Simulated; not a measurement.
# Al, 108 atoms: molecular dynamics on a GPU

Aim: a few steps of dynamics of Al in a cell of 108 atoms, and what it costs in time.

All numbers below are computed with a development build (DFT, PBE, PAW, task md).

### Step 1. Starting point

It holds 108 Al; a = 12.150 Å, b = 12.150 Å, c = 12.150 Å, α = 90.00°, β = 90.00°, γ = 90.00°; 16.61 Å³ an atom; space group Fm-3m.

### Step 2. The run

Contents of input.yaml:

```yaml
crystal:
  lattice:
    - [12.15, 0, 0]
    - [0, 12.15, 0]
    - [0, 0, 12.15]
  atoms:
    - { symbol: Al, position: [0.0, 0.0, 0.0] }
    - { symbol: Al, position: [0.0, 0.166666667, 0.166666667] }
    - { symbol: Al, position: [0.166666667, 0.0, 0.166666667] }
    - { symbol: Al, position: [0.166666667, 0.166666667, 0.0] }
    - { symbol: Al, position: [0.0, 0.0, 0.333333333] }
    - { symbol: Al, position: [0.0, 0.166666667, 0.5] }
    - { symbol: Al, position: [0.166666667, 0.0, 0.5] }
    - { symbol: Al, position: [0.166666667, 0.166666667, 0.333333333] }
    # [... 96 atom lines left out ...]
    - { symbol: Al, position: [0.666666667, 0.666666667, 0.666666667] }
    - { symbol: Al, position: [0.666666667, 0.833333333, 0.833333333] }
    - { symbol: Al, position: [0.833333333, 0.666666667, 0.833333333] }
    - { symbol: Al, position: [0.833333333, 0.833333333, 0.666666667] }
kpoints:
  mp_grid: { grid: [2, 2, 2] }
hamiltonian:
  xc: pbe
  pseudopotentials: { kind: paw, source: jth }
magnetization:
  spin_polarized: false
scf:
  occupations: { method: fermi_dirac, width: "0.1 eV" }
output:
  forces: true
  stress: false
md:
  ensemble: nvt_langevin
  temperature: 900
  timestep: 2.0
  n_steps: 12
  seed: 7
  initial_velocities: maxwell_boltzmann
```

Command:

```sh
$ dft run input.yaml --threads 11 --backend cuda --events-out ev
```

The file ev holds the program's event stream: a line an event, wall_s in seconds from launch. Shown abridged and rounded, without the events on hardware, phases and memory, routine notices, empty fields, tables of k points and occupations, and bookkeeping fields. The stream was stored slimmed: long arrays are kept only as their count, sum of squares and largest size, and of events that repeat many times not all were kept.

ev:

```text
{"event":"step_started","wall_s":0.024,"data":{"kind":"md"}}
{"event":"scf_started","wall_s":0.472,"data":{"index":0,"role":"production"}}
{"event":"scf_iter","wall_s":11.345,"data":{"iter":1,"output_side_evaluated":false,"harris_foulkes_ev":-58049.028218,"e_count_term_ev":0.0,"delta":0.02149,"dr2_ev":7.967845,"dr2_onsite_ev":1.149505,"dr2_onsite_gated":true,"dr2_pauli_tau_gated":false,"ethr_ev":0.002552,"mixer_reset":false}}
{"event":"scf_done","wall_s":40.038,"data":{"n_iterations":8,"n_hpsi":55769,"n_hpsi_bands":0,"free_energy_ev":-58047.322566,"lagrangian_ev":-58047.322566,"components":{"e_band":1119.816495,"e_kinetic":2420.384458,"e_local":531.896972,"e_nonlocal":1661.986264,"e_hartree":11.927508,"e_xc":-3142.227456,"e_vxc":-3235.826671,"e_exx":0.0,"e_hubbard":0.0,"e_vhub":0.0,"e_paw":-51607.609426,"e_vpaw":-282.480022,"e_augmentation_tail":0.0006818,"e_vtau":0.0,"e_constraint_dc":0.0,"e_ewald":-7922.446612,"e_disp":0.0,"e_smearing":-1.234955,"e_veff_alias":-1.455e-11,"e_penalty":0.0},"n_electrons":324.0,"fermi_energy_ev":7.743462,"magnetization_mub":0.0,"absolute_magnetization_mub":0.0,"n_hpsi_outside_levels":376,"missing_band_search":"none_missing","greatest_one_centre_occupation":{"electrons":0.204305,"limit":2.0,"site":8,"element":"Al","l":0},"post_processed":false,"stopped_at_budget":false,"ns_held":false,"mixing_algorithm":"MSR1","scf_correction_max_component_ev_ang":0.0002423,"dielectric_reading":{"verdict":"not_negative","readings":[{"re":1.00497,"abs_im":0.0,"n_memories":3},{"re":1.020084,"abs_im":0.01334,"n_memories":4},{"re":1.001123,"abs_im":0.01506,"n_memories":5},{"re":0.994453,"abs_im":0.00466,"n_memories":6}],"read_at":"this_close"}}}
{"event":"nscf","wall_s":40.169,"data":{"n_k":8,"n_bands":270,"n_guard_bands":0,"n_alloc":8,"k_batch":1}}
{"event":"md_step","wall_s":55.518,"data":{"step":0,"time_fs":0.0,"lagrangian_ev":-58047.322566,"lagrangian_sigma0_ev":-58046.705089,"e_kin_ev":12.447738,"temperature_k":891.666667,"n_scf":8,"n_hpsi":55769,"n_hpsi_bands":0,"positions_ang":{"n":324,"squares":12178.856248,"largest":10.125},"velocities_ang_fs":{"n":324,"squares":0.008903,"largest":0.0144},"forces_ev_ang":{"n":324,"squares":6.408e-09,"largest":1.112e-05}}}
{"event":"density_extrapolation","wall_s":55.586,"data":{"scheme":"transplant","delta_rho_rms_e_ang3":0.02064,"sad_shift_rms_e_ang3":0.002343,"n_densities":4,"n_orbital_sets":3}}
{"event":"scf_started","wall_s":55.591,"data":{"index":1,"role":"production"}}
[... left out: 1 scf_done ...]
{"event":"md_step","wall_s":91.103,"data":{"step":1,"time_fs":2.0,"lagrangian_ev":-58047.244,"lagrangian_sigma0_ev":-58046.627818,"e_kin_ev":11.962997,"temperature_k":856.943299,"n_scf":9,"n_hpsi":52509,"n_hpsi_bands":0,"positions_ang":{"n":324,"squares":12179.177292,"largest":10.152849},"velocities_ang_fs":{"n":324,"squares":0.008556,"largest":0.014},"forces_ev_ang":{"n":324,"squares":0.955256,"largest":0.161701}}}
{"event":"density_extrapolation","wall_s":91.179,"data":{"scheme":"transplant","delta_rho_rms_e_ang3":0.02065,"sad_shift_rms_e_ang3":0.002319,"n_densities":4,"n_orbital_sets":3}}
[... left out: 1 scf_started, 1 scf_done ...]
{"event":"md_step","wall_s":122.994,"data":{"step":2,"time_fs":4.0,"lagrangian_ev":-58047.012466,"lagrangian_sigma0_ev":-58046.399932,"e_kin_ev":11.973199,"temperature_k":857.674136,"n_scf":6,"n_hpsi":45513,"n_hpsi_bands":0,"positions_ang":{"n":324,"squares":12179.753661,"largest":10.180145},"velocities_ang_fs":{"n":324,"squares":0.008563,"largest":0.01364},"forces_ev_ang":{"n":324,"squares":3.793186,"largest":0.322106}}}
[... left out: 1 density_extrapolation, 1 scf_started, 1 scf_done ...]
{"event":"md_step","wall_s":155.191,"data":{"step":3,"time_fs":6.0,"lagrangian_ev":-58046.632869,"lagrangian_sigma0_ev":-58046.025924,"e_kin_ev":11.891234,"temperature_k":851.80271,"n_scf":6,"n_hpsi":42103,"n_hpsi_bands":0,"positions_ang":{"n":324,"squares":12180.786457,"largest":10.207009},"velocities_ang_fs":{"n":324,"squares":0.008505,"largest":0.01406},"forces_ev_ang":{"n":324,"squares":8.500835,"largest":0.498557}}}
[... left out: 1 density_extrapolation, 1 scf_started, 1 scf_done ...]
{"event":"md_step","wall_s":187.423,"data":{"step":4,"time_fs":8.0,"lagrangian_ev":-58046.116184,"lagrangian_sigma0_ev":-58045.516097,"e_kin_ev":11.261162,"temperature_k":806.668885,"n_scf":6,"n_hpsi":41524,"n_hpsi_bands":0,"positions_ang":{"n":324,"squares":12182.102277,"largest":10.230133},"velocities_ang_fs":{"n":324,"squares":0.008054,"largest":0.01371},"forces_ev_ang":{"n":324,"squares":15.049055,"largest":0.674885}}}
[... left out: 1 density_extrapolation, 1 scf_started, 1 scf_done ...]
{"event":"md_step","wall_s":217.136,"data":{"step":5,"time_fs":10.0,"lagrangian_ev":-58045.481872,"lagrangian_sigma0_ev":-58044.889397,"e_kin_ev":10.775105,"temperature_k":771.851271,"n_scf":5,"n_hpsi":36730,"n_hpsi_bands":0,"positions_ang":{"n":324,"squares":12183.152491,"largest":10.248782},"velocities_ang_fs":{"n":324,"squares":0.007706,"largest":0.01423},"forces_ev_ang":{"n":324,"squares":23.299688,"largest":0.841194}}}
[... left out: 1 density_extrapolation, 1 scf_started, 1 scf_done ...]
{"event":"md_step","wall_s":243.683,"data":{"step":6,"time_fs":12.0,"lagrangian_ev":-58044.736603,"lagrangian_sigma0_ev":-58044.152186,"e_kin_ev":10.515503,"temperature_k":753.25522,"n_scf":5,"n_hpsi":33281,"n_hpsi_bands":0,"positions_ang":{"n":324,"squares":12184.221734,"largest":10.265877},"velocities_ang_fs":{"n":324,"squares":0.007521,"largest":0.01492},"forces_ev_ang":{"n":324,"squares":33.301367,"largest":1.009536}}}
[... left out: 1 density_extrapolation, 1 scf_started, 1 scf_done ...]
{"event":"md_step","wall_s":270.332,"data":{"step":7,"time_fs":14.0,"lagrangian_ev":-58043.905683,"lagrangian_sigma0_ev":-58043.329231,"e_kin_ev":9.601518,"temperature_k":687.783859,"n_scf":5,"n_hpsi":33495,"n_hpsi_bands":0,"positions_ang":{"n":324,"squares":12185.723516,"largest":10.283615},"velocities_ang_fs":{"n":324,"squares":0.006867,"largest":0.013},"forces_ev_ang":{"n":324,"squares":44.792271,"largest":1.176435}}}
[... left out: 1 density_extrapolation, 1 scf_started, 1 scf_done ...]
{"event":"md_step","wall_s":296.901,"data":{"step":8,"time_fs":16.0,"lagrangian_ev":-58043.038694,"lagrangian_sigma0_ev":-58042.469509,"e_kin_ev":8.722998,"temperature_k":624.852994,"n_scf":5,"n_hpsi":33315,"n_hpsi_bands":0,"positions_ang":{"n":324,"squares":12187.684709,"largest":10.308188},"velocities_ang_fs":{"n":324,"squares":0.006239,"largest":0.0125},"forces_ev_ang":{"n":324,"squares":57.016618,"largest":1.318535}}}
[... left out: 1 density_extrapolation, 1 scf_started, 1 scf_done ...]
{"event":"md_step","wall_s":323.352,"data":{"step":9,"time_fs":18.0,"lagrangian_ev":-58042.16168,"lagrangian_sigma0_ev":-58041.598778,"e_kin_ev":7.995024,"temperature_k":572.706199,"n_scf":5,"n_hpsi":32356,"n_hpsi_bands":0,"positions_ang":{"n":324,"squares":12189.555909,"largest":10.333712},"velocities_ang_fs":{"n":324,"squares":0.005718,"largest":0.013},"forces_ev_ang":{"n":324,"squares":69.472614,"largest":1.435535}}}
[... left out: 1 density_extrapolation, 1 scf_started, 1 scf_done ...]
{"event":"md_step","wall_s":356.548,"data":{"step":10,"time_fs":20.0,"lagrangian_ev":-58041.291141,"lagrangian_sigma0_ev":-58040.733783,"e_kin_ev":7.438617,"temperature_k":532.84918,"n_scf":6,"n_hpsi":41819,"n_hpsi_bands":0,"positions_ang":{"n":324,"squares":12190.880363,"largest":10.358787},"velocities_ang_fs":{"n":324,"squares":0.00532,"largest":0.01205},"forces_ev_ang":{"n":324,"squares":81.814944,"largest":1.546076}}}
[... left out: 1 density_extrapolation, 1 scf_started, 1 scf_done ...]
{"event":"md_step","wall_s":383.479,"data":{"step":11,"time_fs":22.0,"lagrangian_ev":-58040.452415,"lagrangian_sigma0_ev":-58039.900021,"e_kin_ev":6.955772,"temperature_k":498.261644,"n_scf":5,"n_hpsi":33411,"n_hpsi_bands":0,"positions_ang":{"n":324,"squares":12191.5376,"largest":10.382484},"velocities_ang_fs":{"n":324,"squares":0.004975,"largest":0.01162},"forces_ev_ang":{"n":324,"squares":93.603022,"largest":1.654407}}}
{"event":"density_extrapolation","wall_s":383.546,"data":{"scheme":"transplant","delta_rho_rms_e_ang3":0.02126,"sad_shift_rms_e_ang3":0.001585,"n_densities":4,"n_orbital_sets":3}}
{"event":"scf_started","wall_s":383.555,"data":{"index":12,"role":"production"}}
[... left out: 1 scf_iter ...]
{"event":"scf_done","wall_s":415.024,"data":{"n_iterations":6,"n_hpsi":44414,"n_hpsi_bands":0,"free_energy_ev":-58039.683012,"lagrangian_ev":-58039.683012,"components":{"e_band":1107.170653,"e_kinetic":2439.227788,"e_local":431.744822,"e_nonlocal":1683.065565,"e_hartree":42.050343,"e_xc":-3149.502225,"e_vxc":-3244.34034,"e_exx":0.0,"e_hubbard":0.0,"e_vhub":0.0,"e_paw":-51612.29484,"e_vpaw":-286.628971,"e_augmentation_tail":0.0006841,"e_vtau":0.0,"e_constraint_dc":0.0,"e_ewald":-7872.878801,"e_disp":0.0,"e_smearing":-1.096349,"e_veff_alias":1.455e-11,"e_penalty":0.0},"n_electrons":324.0,"fermi_energy_ev":7.750019,"magnetization_mub":0.0,"absolute_magnetization_mub":0.0,"n_hpsi_outside_levels":376,"missing_band_search":"none_missing","greatest_one_centre_occupation":{"electrons":0.208285,"limit":2.0,"site":41,"element":"Al","l":0},"post_processed":false,"stopped_at_budget":false,"ns_held":false,"mixing_algorithm":"MSR1","scf_correction_max_component_ev_ang":9.004e-05,"dielectric_reading":{"verdict":"not_negative","readings":[{"re":1.9685,"abs_im":0.0,"n_memories":1},{"re":1.110395,"abs_im":0.0,"n_memories":2},{"re":1.159683,"abs_im":0.0,"n_memories":3},{"re":1.102258,"abs_im":0.0,"n_memories":4}],"read_at":"this_close"}}}
{"event":"md_step","wall_s":415.043,"data":{"step":12,"time_fs":24.0,"lagrangian_ev":-58039.683012,"lagrangian_sigma0_ev":-58039.134838,"e_kin_ev":6.32674,"temperature_k":453.20226,"n_scf":6,"n_hpsi":44414,"n_hpsi_bands":0,"positions_ang":{"n":324,"squares":12192.21106,"largest":10.404289},"velocities_ang_fs":{"n":324,"squares":0.004525,"largest":0.01016},"forces_ev_ang":{"n":324,"squares":104.128394,"largest":1.753114}}}
{"event":"nscf","wall_s":415.164,"data":{"n_k":8,"n_bands":270,"n_guard_bands":0,"n_alloc":8,"k_batch":1}}
{"event":"finished","wall_s":429.081,"data":{"n_iterations":6,"converged":true,"free_energy_ev":-58039.683012,"memory":{"peak_rss_gib":2.650146},"forces_ev_ang":{"n":108,"first":[[-1.05938,-0.213594,0.08596],[-0.398317,1.070718,-0.932651],[0.259291,0.538396,0.379971]]}}}
{"event":"device_alloc_peak","wall_s":429.128,"data":{"alloc_peak_gib":[31.632676]}}
{"event":"step_finished","wall_s":429.129,"data":{"kind":"md"}}
```

It took 7.2 min on 1 × NVIDIA GB300 with 11 threads of Arm Neoverse V2 (Grace), shared host; peak host memory 2.7 GiB. GPU memory at its peak: 32 GiB.

### Step 3. Derived from the events

The clock, by part of the run:

| stage | seconds | share (%) |
| --- | --- | --- |
| start-up | 0.47 | 0 |
| first SCF | 40 | 9 |
| all after it | 390 | 91 |

Steps of the run:

| time (fs) | T (K) | potential (meV/atom) | SCF passes |
| --- | --- | --- | --- |
| 0.0 | 892 | 0.0 | 8 |
| 2.0 | 857 | 0.7 | 9 |
| 4.0 | 858 | 2.9 | 6 |
| 6.0 | 852 | 6.4 | 6 |
| 8.0 | 807 | 11.2 | 6 |
| 10.0 | 772 | 17.0 | 5 |
| 12.0 | 753 | 23.9 | 5 |
| 14.0 | 688 | 31.6 | 5 |
| 16.0 | 625 | 39.7 | 5 |
| 18.0 | 573 | 47.8 | 5 |
| 20.0 | 533 | 55.8 | 6 |
| 22.0 | 498 | 63.6 | 5 |
| 24.0 | 453 | 70.7 | 6 |

### Step 4. What came out

| quantity | value |
| --- | --- |
| free energy | -58039.6830 eV (-537.4045 eV/atom) |
| electrons solved for | 324 |
| SCF passes in all | 77 |
| largest force | 2.009 eV/Å |
| steps | 12 of 2.00 fs |
| temperature, first and last | 892, 453 K |
| time a step (median) | 31 s |
| wall time | 7.2 min (1 × NVIDIA GB300 with 11 threads of Arm Neoverse V2 (Grace), shared host) |

What this shows: Of the time up to the last event, 91 % went to the work after the first SCF. A step took about 31 s, so a picosecond at this time step would take some 4.3 h. 24 fs are too few for averages.
